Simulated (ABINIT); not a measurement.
The system is TbO.

```
CELL_PARAMETERS angstrom
2.78384 0.00000 0.00000
0.00000 2.78384 0.00000
0.00000 0.00000 2.78384
ATOMIC_POSITIONS crystal
Tb 0.00000 0.00000 0.00000
O 0.50000 0.50000 0.50000
```

The cell comes from a database or a generator and needn't be the stable form of this composition.

Base run:

- Program: ABINIT 10.8.3 (patched build)
- Functional: r2SCAN
- Potentials or basis: JTH PAW PBE v2.0
- Cutoff: 653 eV
- k mesh: 7 × 7 × 7
- Occupations: gaussian, width 0.05 eV
- Spin: no spin polarisation
- Hubbard terms: Tb f U = 3 eV

Its results: band gap on the k mesh none (metal or under the smearing width); pressure 44.9 GPa.

**Question.** The run is repeated on the same cell with these changes: spin from no spin polarisation to collinear spin, ferromagnetic start; hubbard terms from Tb f U = 3 eV to Tb f U = 2 eV. What comes out?

**Answer.** Band gap on the k mesh none (metal or under the smearing width); pressure 52.8 GPa; net moment 6.22 μB per cell; site moments Tb +6.16; O -0.02 μB.

Several settings changed at once, so the effect can't be laid on one alone.

Caveats: the pressure on the cell as given is tens of GPa; the PAW data sets were made with another functional, which shifts forces and pressure a little; an odd number of electrons without spin polarisation forces a metal (some runs); a magnetic or distorted state may lie lower (some runs); U without spin polarisation on a metal has little footing (some runs); the magnetic or orbital state may not be the lowest (some runs).

Of two timed runs behind this (r2SCAN+U single point; inputs of 2 atoms), the shorter took 94 s of wall time and the longer 5.2 min, on one thread of Arm Neoverse V1. Launch command: `abinit run.abi > log 2>&1`. The hosts were shared with other jobs, which can slow a run.
